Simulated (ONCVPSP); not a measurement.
**Pseudopotential generation for rubidium: ONCV, PBE**

Task: generate the file, and judge it by its errors in other configurations, its logarithmic derivatives, its ghosts and its cutoff.

Method: ONCVPSP 4.0.1.1 (patched build), PBE, scalar-relativistic.

## Step 1: The atom and the settings

Typed settings, in words:

| Property | Result |
| --- | --- |
| element | rubidium (Rb, Z = 37) |
| type | optimised norm-conserving Vanderbilt (ONCV) |
| frozen core | [Ar] 3d10 |
| valence charge | 9 |
| reference configuration | 4s2 4p6 5p1 |
| partial waves | 4s: rc 1.45 bohr, ncon 5, nbas 8, qcut 4.8 1/bohr, 2 projectors, debl 0.9 Ha; 4p+5p: rc 3.25 bohr, ncon 4, nbas 9, qcut 4.5 1/bohr, 2 projectors; d scattering state at 0.1 Ha: rc 3.35 bohr, ncon 5, nbas 10, qcut 2.8 1/bohr, 2 projectors, debl 2.1 Ha |
| local potential | polynomial inside 1.05 bohr (lpopt 5, dvloc0 -1 Ha) |
| core correction | polynomial model core, fcfact 0.75 |

The nodes and maxima of the atom's own shells, from an earlier all-electron run, set the scale for the radii.

All-electron outer shells of the reference configuration (PBE, scalar-relativistic, ld1.x):

```csv
shell,level (eV),outermost node (bohr),outermost maximum (bohr)
4s,-33.33,0.62,1.25
4p,-17.37,0.64,1.42
5s,-2.91,1.78,4.11
5p,-1.35,2.18,6.29
4d,-0.62,0.70,5.98
```

## Step 2: Generation

File Rb.dat:

```
# ATOM AND REFERENCE CONFIGURATION
# atsym  z   nc   nv     iexc    psfile
  Rb 37.00    6    3        4      upf
#
#   n    l    f
    1    0    2.00
    2    0    2.00
    2    1    6.00
    3    0    2.00
    3    1    6.00
    3    2   10.00
    4    0    2.00
    4    1    6.00
    5    1    1.00
#
# PSEUDOPOTENTIAL AND OPTIMIZATION
# lmax
    2
#
#   l,   rc,      ep,       ncon, nbas, qcut
    0    1.45    0.00    5    8    4.80
    1    3.25    0.00    4    9    4.50
    2    3.35    0.10    5   10    2.80
#
# LOCAL POTENTIAL
# lloc, lpopt,  rc(5),   dvloc0
    4    5    1.05   -1.00
#
# VANDERBILT-KLEINMAN-BYLANDER PROJECTORs
# l, nproj, debl
    0    2    0.90
    1    2    0.70
    2    2    2.10
#
# MODEL CORE CHARGE
# icmod, fcfact, rcfact
    1    0.75    0.00
#
# LOG DERIVATIVE ANALYSIS
# epsh1, epsh2, depsh
   -3.00    5.00    0.02
#
# OUTPUT GRID
# rlmax, drl
    6.00    0.01
#
# TEST CONFIGURATIONS
# ncnf
    4
# nvcnf
#   n    l    f
    4
    4    0    2.00
    4    1    6.00
    5    1    0.00
    5    0    1.00
#
    3
    4    0    2.00
    4    1    6.00
    5    1    0.00
#
    4
    4    0    2.00
    4    1    6.00
    5    1    0.00
    5    0    0.50
#
    5
    4    0    2.00
    4    1    6.00
    5    1    0.00
    4    2    0.50
    5    0    0.50
#
```

Command:

```sh
$ oncvpsp.x < Rb.dat > Rb.out
```

The output, Rb.out (without the consistency checks and plot data):

```text
ONCVPSP  (Optimized Norm-Conservinng Vanderbilt PSeudopotential)
scalar-relativistic version 4.0.1.1, modified

#   n    l    f        energy (Ha)
    1    0    2.00    -5.5253606E+02
    2    0    2.00    -7.3854805E+01
    2    1    6.00    -6.5476180E+01
    3    0    2.00    -1.1004833E+01
    3    1    6.00    -8.3175077E+00
    3    2   10.00    -3.8740448E+00
    4    0    2.00    -1.2250347E+00
    4    1    6.00    -6.3853642E-01
    5    1    1.00    -4.9433805E-02

Reference configufation results
  iterations    25
  all-electron total energy (Ha)   -2.98114058D+03

Begin loop to  construct optimized pseudo wave functions
and semi-local pseudopoentials for all angular momenta

WARNING wellstate: negative energy specified for n= 5 l=  0
WARNING scattering state with energy  0.25000000
WARNING will be used for the first projector

   Wellstate for l =  0  n =  5
     eigenvalue =   0.2500
     asymptotic potential =   0.7500
     half-point radius =  3.6004

Calculating optimized projector #   1

 for l=   0

    Fraction of norm inside rc  0.547010
    Optimizing pswf for qcut=   4.81 a_B^-1,  ecut=  11.55 Ha
    Residual kinetic energy error=  1.20D-02 Ha

    Energy error per electron        Cutoff
         Ha          eV             Ha
         0.01000     0.27211       12.05
         0.00100     0.02721       50.77
         0.00010     0.00272       69.92
         0.00001     0.00027       81.15

Calculating optimized projector #   2

 for l=   0

    Fraction of norm inside rc  0.101968
    Optimizing pswf for qcut=   4.81 a_B^-1,  ecut=  11.55 Ha
    Residual kinetic energy error=  5.67D-03 Ha

    Energy error per electron        Cutoff
         Ha          eV             Ha
         0.01000     0.27211       10.43
         0.00100     0.02721       24.37
         0.00010     0.00272       82.76
         0.00001     0.00027      105.35

Calculating optimized projector #   1

 for l=   1

    Fraction of norm inside rc  0.972022
    Optimizing pswf for qcut=   4.50 a_B^-1,  ecut=  10.14 Ha
    Residual kinetic energy error=  1.33D-07 Ha

    Energy error per electron        Cutoff
         Ha          eV             Ha
         0.01000     0.27211        4.60
         0.00100     0.02721        6.11
         0.00010     0.00272        7.27
         0.00001     0.00027        8.37

Calculating optimized projector #   2

 for l=   1

    Fraction of norm inside rc  0.033854
    Optimizing pswf for qcut=   4.50 a_B^-1,  ecut=  10.14 Ha
    Residual kinetic energy error=  5.47D-07 Ha

    Energy error per electron        Cutoff
         Ha          eV             Ha
         0.01000     0.27211        2.35
         0.00100     0.02721        4.34
         0.00010     0.00272        6.12
         0.00001     0.00027        7.22

   Wellstate for l =  2  n =  5
     eigenvalue =   0.1000
     asymptotic potential =   0.6000
     half-point radius = 14.2404

   Wellstate for l =  2  n =  7
     eigenvalue =   2.2000
     asymptotic potential =   2.7000
     half-point radius =  5.4915

Calculating optimized projector #   1

 for l=   2

    Fraction of norm inside rc  0.281775
    Optimizing pswf for qcut=   2.80 a_B^-1,  ecut=   3.93 Ha
    Residual kinetic energy error=  3.05D-03 Ha

    Energy error per electron        Cutoff
         Ha          eV             Ha
         0.01000     0.27211        3.16
         0.00100     0.02721        6.98
         0.00010     0.00272       29.54
         0.00001     0.00027       34.00

Calculating optimized projector #   2

 for l=   2

    Fraction of norm inside rc  0.246490
    Optimizing pswf for qcut=   2.80 a_B^-1,  ecut=   3.93 Ha
    Residual kinetic energy error=  3.17D-01 Ha

    Energy error per electron        Cutoff
         Ha          eV             Ha
         0.01000     0.27211       10.73
         0.00100     0.02721       36.95
         0.00010     0.00272       42.00
         0.00001     0.00027       45.88

Construct Vanderbilt / Kleinmman-Bylander projectors

B matrix Hermiticity error, ll=   0
   1   2    1.3600E-04

  Orthonormal projector coefficients  1.5441E+01  4.0758E+00

B matrix Hermiticity error, ll=   1
   1   2    1.2753E-05

  Orthonormal projector coefficients -7.9905E+00  3.2610E+00

B matrix Hermiticity error, ll=   2
   1   2   -2.8509E-05

  Orthonormal projector coefficients  5.5103E+00 -1.7230E+00

Model core correction analysis
  based on d2Exc/dn_idn_j

d2excae - all-electron derivatives

   -3.125448D-02   -2.661889D-02   -7.477821D-04
   -2.660177D-02   -2.570903D-02   -8.476092D-04
   -6.826223D-04   -6.419525D-04   -1.153586D-04

d2excps - pseudofunction derivatives with no core correction

   -3.675014D-02   -2.940092D-02   -8.714537D-04
   -2.938471D-02   -2.709127D-02   -9.119494D-04
   -8.063452D-04   -7.062941D-04   -1.172694D-04

rms 2nd derivative error    2.300633E-03

Polynomial model core charge

d2excps - pseudofunction derivatives with core correction

   -3.230777D-02   -2.643975D-02   -7.438548D-04
   -2.642276D-02   -2.508107D-02   -8.206971D-04
   -6.787046D-04   -6.150366D-04   -1.133684D-04

rms 2nd derivative error    4.175821E-04

Pseudoatom total energy  -24.205227

Diagnostic tests using Vanderbilt-Kleinman-Bylander pseudopotentials
  1 or more projectors used as specified by nproj input data

   l    rcore       rmatch      e in        delta e   norm test  slope test

   0   1.4556499   1.4998466  -1.2250347  -0.0000125   1.0000723   1.0000943
   0   1.4556499   1.4998466   0.2500000  -0.0000082   1.0003184   1.0003184

   1   3.2642569   3.3633668  -0.6385364   0.0000008   1.0000327   1.0000315
   1   3.2642569   3.3633668  -0.0494338   0.0000002   1.0000091   1.0000064

   2   3.3633668   3.4654859   0.1000000   0.0000001   1.0000102   1.0000102
   2   3.3633668   3.4654859   2.2000000   0.0000005   1.0000297   1.0000297

 Testing for bound ghosts
   n   l    E NL Schr. Eq   E Basis Diag.   E Cutoff

   1   0       -1.225047       -1.224132    123.39

       1                       -7.148455     37.30  WARNING - GHOST(-)
   2   1       -0.638536       -0.638512     37.30
   3   1       -0.049434       -0.023859     37.30

   3   2       -0.022570       -0.007543     49.09

 Testing for highly-localized positive-energy ghosts
       l    <radius>/rc     E Basis Diag.   E Cutoff

       0        0.217441        1.309962    123.39  WARNING - GHOST(+)

       2        0.243313        6.882957     49.09  WARNING - GHOST(+)

Test configuration 0

   n   l     f        eae           eps        diff
   1   0  2.0000 -552.53605803
   2   0  2.0000  -73.85480499
   2   1  6.0000  -65.47618022
   3   0  2.0000  -11.00483281
   3   1  6.0000   -8.31750768
   3   2 10.0000   -3.87404476
   4   0  2.0000   -1.22503475   -1.22504725   -1.25D-05
   4   1  6.0000   -0.63853642   -0.63853566    7.65D-07
   5   1  1.0000   -0.04943380   -0.04943362    1.88D-07

    Total energies and differences
      AE_ref= -2.98114058D+03  AE_tst= -2.98114058D+03  dif=  0.00D+00
      PS_ref= -2.42052266D+01  PS_tst= -2.42052266D+01  dif= -3.80D-13
      PSP excitation error=  3.80D-13

Test configuration 1

   n   l     f        eae           eps        diff
   1   0  2.0000 -552.48263653
   2   0  2.0000  -73.80135132
   2   1  6.0000  -65.42276314
   3   0  2.0000  -10.95133622
   3   1  6.0000   -8.26402806
   3   2 10.0000   -3.82058588
   4   0  2.0000   -1.17206890   -1.17212912   -6.02D-05
   4   1  6.0000   -0.58667428   -0.58668905   -1.48D-05
   5   0  1.0000   -0.08200647   -0.08199382    1.27D-05

    Total energies and differences
      AE_ref= -2.98114058D+03  AE_tst= -2.98119643D+03  dif= -5.59D-02
      PS_ref= -2.42052266D+01  PS_tst= -2.42610734D+01  dif= -5.58D-02
      PSP excitation error= -1.09D-05

Test configuration 2

   n   l     f        eae           eps        diff
   1   0  2.0000 -552.69541296
   2   0  2.0000  -74.01395381
   2   1  6.0000  -65.63535569
   3   0  2.0000  -11.16379316
   3   1  6.0000   -8.47646182
   3   2 10.0000   -4.03298005
   4   0  2.0000   -1.38291274   -1.38295934   -4.66D-05
   4   1  6.0000   -0.79564317   -0.79566629   -2.31D-05

    Total energies and differences
      AE_ref= -2.98114058D+03  AE_tst= -2.98104379D+03  dif=  9.68D-02
      PS_ref= -2.42052266D+01  PS_tst= -2.41084382D+01  dif=  9.68D-02
      PSP excitation error= -6.82D-06

Test configuration 3

   n   l     f        eae           eps        diff
   1   0  2.0000 -552.58119750
   2   0  2.0000  -73.89984079
   2   1  6.0000  -65.52125044
   3   0  2.0000  -11.04976564
   3   1  6.0000   -8.36244902
   3   2 10.0000   -3.91899164
   4   0  2.0000   -1.26989415   -1.26993713   -4.30D-05
   4   1  6.0000   -0.68387366   -0.68387984   -6.18D-06
   5   0  0.5000   -0.15144507   -0.15142932    1.57D-05

    Total energies and differences
      AE_ref= -2.98114058D+03  AE_tst= -2.98113843D+03  dif=  2.14D-03
      PS_ref= -2.42052266D+01  PS_tst= -2.42030765D+01  dif=  2.15D-03
      PSP excitation error= -5.69D-06

Test configuration 4

   n   l     f        eae           eps        diff
   1   0  2.0000 -552.51203928
   2   0  2.0000  -73.83023438
   2   1  6.0000  -65.45168390
   3   0  2.0000  -10.98013436
   3   1  6.0000   -8.29281137
   3   2 10.0000   -3.84931239
   4   0  2.0000   -1.19994288   -1.20046170   -5.19D-04
   4   1  6.0000   -0.61436567   -0.61478441   -4.19D-04
   4   2  0.5000   -0.01425786   -0.01425416    3.70D-06
   5   0  0.5000   -0.09715478   -0.09721951   -6.47D-05

    Total energies and differences
      AE_ref= -2.98114058D+03  AE_tst= -2.98115541D+03  dif= -1.48D-02
      PS_ref= -2.42052266D+01  PS_tst= -2.42199932D+01  dif= -1.48D-02
      PSP excitation error= -7.02D-05
```

Run time: 7.2 s. Hardware: 1 thread of Neoverse-N1, shared host.

The projector energies used in the s channel were -1.225, 0.250 Ha; the program set a typed value aside.

Partial waves on a coarse radial grid (AE all-electron, PS pseudo):

```csv
r (bohr),4p AE,4p PS,4s AE,4s PS
0.168,0.0724,0.0293,0.1908,0.0373
0.335,-0.3856,0.1114,-0.4455,0.1202
0.503,-0.2811,0.2343,-0.3163,0.2492
0.670,0.0641,0.3779,0.1529,0.4237
0.838,0.3984,0.5236,0.5701,0.6406
1.005,0.6372,0.6511,0.8248,0.8332
1.172,0.7780,0.7472,0.9337,0.9340
1.340,0.8386,0.8044,0.9381,0.9380
1.508,0.8406,0.8209,0.8778,0.8778
1.675,0.8047,0.8015,0.7851,0.7851
1.842,0.7466,0.7546,0.6805,0.6804
2.010,0.6770,0.6893,0.5761,0.5760
2.178,0.6039,0.6153,0.4795,0.4795
2.345,0.5324,0.5405,0.3945,0.3945
2.512,0.4650,0.4695,0.3214,0.3214
2.680,0.4028,0.4047,0.2596,0.2596
2.848,0.3470,0.3476,0.2084,0.2084
3.015,0.2979,0.2980,0.1667,0.1667
3.182,0.2548,0.2548,0.1329,0.1328
3.350,0.2170,0.2170,0.1054,0.1054
3.518,0.1843,0.1843,0.0833,0.0833
3.685,0.1563,0.1563,0.0658,0.0658
3.852,0.1322,0.1322,0.0518,0.0518
4.020,0.1115,0.1115,0.0407,0.0407
4.188,0.0938,0.0938,0.0318,0.0318
4.355,0.0790,0.0790,0.0249,0.0249
```

Densities times 4π (e/bohr³); a dash where the program caps the true core:

```csv
r (bohr),pseudo valence,true core,model core
0.168,0.2816,–,81.35
0.503,1.802,–,54.25
0.838,3.526,12.66,12.02
1.172,3.722,1.047,1.047
1.508,2.463,0.09646,0.09646
1.842,1.281,0.01003,0.01003
2.178,0.5758,0.001112,0.001112
2.512,0.2431,0.0001314,0.0001314
2.848,0.1023,1.589e-05,1.589e-05
3.182,0.04561,1.98e-06,1.98e-06
3.518,0.0223,2.487e-07,2.487e-07
3.852,0.01278,0,0
4.188,0.008775,0,0
```

## Step 3: Transferability, from the output's test configurations

Excitation and ionisation energies from 4s2 4p6 5p1, with the error of the potential.

| valence configuration | charge | ΔE all-electron (eV) | error AE − PS (meV) |
| --- | --- | --- | --- |
| 4s2 4p6 5s1 5p0 | 0 | -1.520 | -0.3 |
| 4s2 4p6 5p0 | +1 | 2.634 | -0.2 |
| 4s2 4p6 5s0.5 5p0 | +0.5 | 0.058 | -0.2 |
| 4s2 4p6 4d0.5 5s0.5 5p0 | 0 | -0.404 | -1.9 |

## Step 4: Scattering by logarithmic derivatives

Taken from the files of the generation run. The phase is arctan(r·R′/R) of the radial function R, unwrapped, with energies in Ha. A pole is an energy at which the radial function vanishes at the test radius. The pseudo phase is shifted by a multiple of π to meet the all-electron one at the reference energy. Levels narrower than the energy grid can be missing from the poles. The last column is the largest difference on the grid between −0.5 and +0.5 Ha.

| channel | radius (bohr) | reference (Ha) | poles AE | poles PS | window around the reference with phases within 0.05 rad (Ha) | largest difference near zero (rad) |
| --- | --- | --- | --- | --- | --- | --- |
| s | 1.47 | -1.23 | 1.54 | 1.29, 1.57 | below 1.3 | 0.000 |
| p | 3.30 | -0.05 | -0.58, 1.38, 4.41 | -0.58, 1.39, 4.80 | below 2.3 | 0.001 |
| d | 3.40 | 0.10 | 0.31, 2.07, 4.91 | 0.31, 2.07 | below 0.7 | 0.012 |

Phases (rad) along the scan:

```csv
E (Ha),d AE,d PS,p AE,p PS
-2.98,1.433,1.433,1.422,1.422
-2.54,1.420,1.420,1.406,1.406
-2.10,1.403,1.403,1.384,1.384
-1.66,1.377,1.377,1.349,1.349
-1.22,1.336,1.337,1.280,1.280
-0.78,1.255,1.256,0.804,0.804
-0.34,0.965,0.970,-1.874,-1.874
0.10,-1.249,-1.249,-2.639,-2.639
0.54,-1.787,-1.773,-4.313,-4.312
0.98,-3.596,-3.378,-4.606,-4.605
1.42,-4.525,-4.512,-4.721,-4.718
1.86,-4.670,-4.669,-4.823,-4.813
2.30,-4.758,-4.757,-5.050,-4.990
2.74,-4.878,-4.865,-7.026,-6.360
3.18,-5.627,-5.199,-7.656,-7.579
3.62,-7.588,-7.228,-7.768,-7.732
4.06,-7.753,-7.642,-7.822,-7.794
4.50,-7.815,-7.739,-7.862,-7.832
4.94,-7.857,-7.785,-7.901,-7.864
```

## Step 5: Plane-wave cutoff and ghosts

From the same output: the cutoffs (Ha) at which the residual kinetic energy of the hardest occupied pseudo-wave falls to 1 and 0.1 mHa per electron are 51 Ha and 70 Ha.

The program's own ghost test: GHOST(-) flagged for p at -194.5 eV; GHOST(+) flagged for s at 35.6 eV, d at 187.3 eV.

Cutoff (Ha) at which the first wave of each channel reaches a given error (Ha per electron):

```csv
error,s,p,d
1.0e-02,12.1,4.6,3.2
3.2e-03,24.3,5.3,4.0
1.0e-03,50.8,6.1,7.0
3.2e-04,62.4,6.7,19.6
1.0e-04,69.9,7.3,29.5
3.2e-05,76.0,7.9,32.5
1.0e-05,81.2,8.4,34.0
```

## Step 6: What came out

| quantity | value |
| --- | --- |
| cutoffs for 1 and 0.1 mHa per electron, occupied waves | 51 Ha and 70 Ha |
| bound ghosts | p at -194.52 eV |
| GHOST(+) flags | s at 36 eV, d at 187 eV |
| largest test error (AE − PS) | -1.9 meV, for 4s2 4p6 4d0.5 5s0.5 5p0 |
| largest phase difference near zero energy, channels read | 0.012 rad |
| rms error of d²Exc/dn², without and with the model core | 2.30 and 0.42 mHa |
| projector energies reset by the program | s: -1.225, 0.250 Ha |

In words: A bound ghost (p) makes it unfit for use: electrons can fall into a state that the atom doesn't have. By total energies transferability is very good: the largest error is 1.9 meV on 0.4 eV, for 4s2 4p6 4d0.5 5s0.5 5p0. Atomic tests can pass in spite of a ghost, since they solve only for the levels asked. It counts as hard, with 51 Ha needed at the looser tolerance. At the looser tolerance the 4s wave is the slowest; 4p needs 6 Ha. Near zero energy the phases of the channels with partial waves agree within 0.012 rad. The program also flags highly localised states, GHOST(+) (s, d).
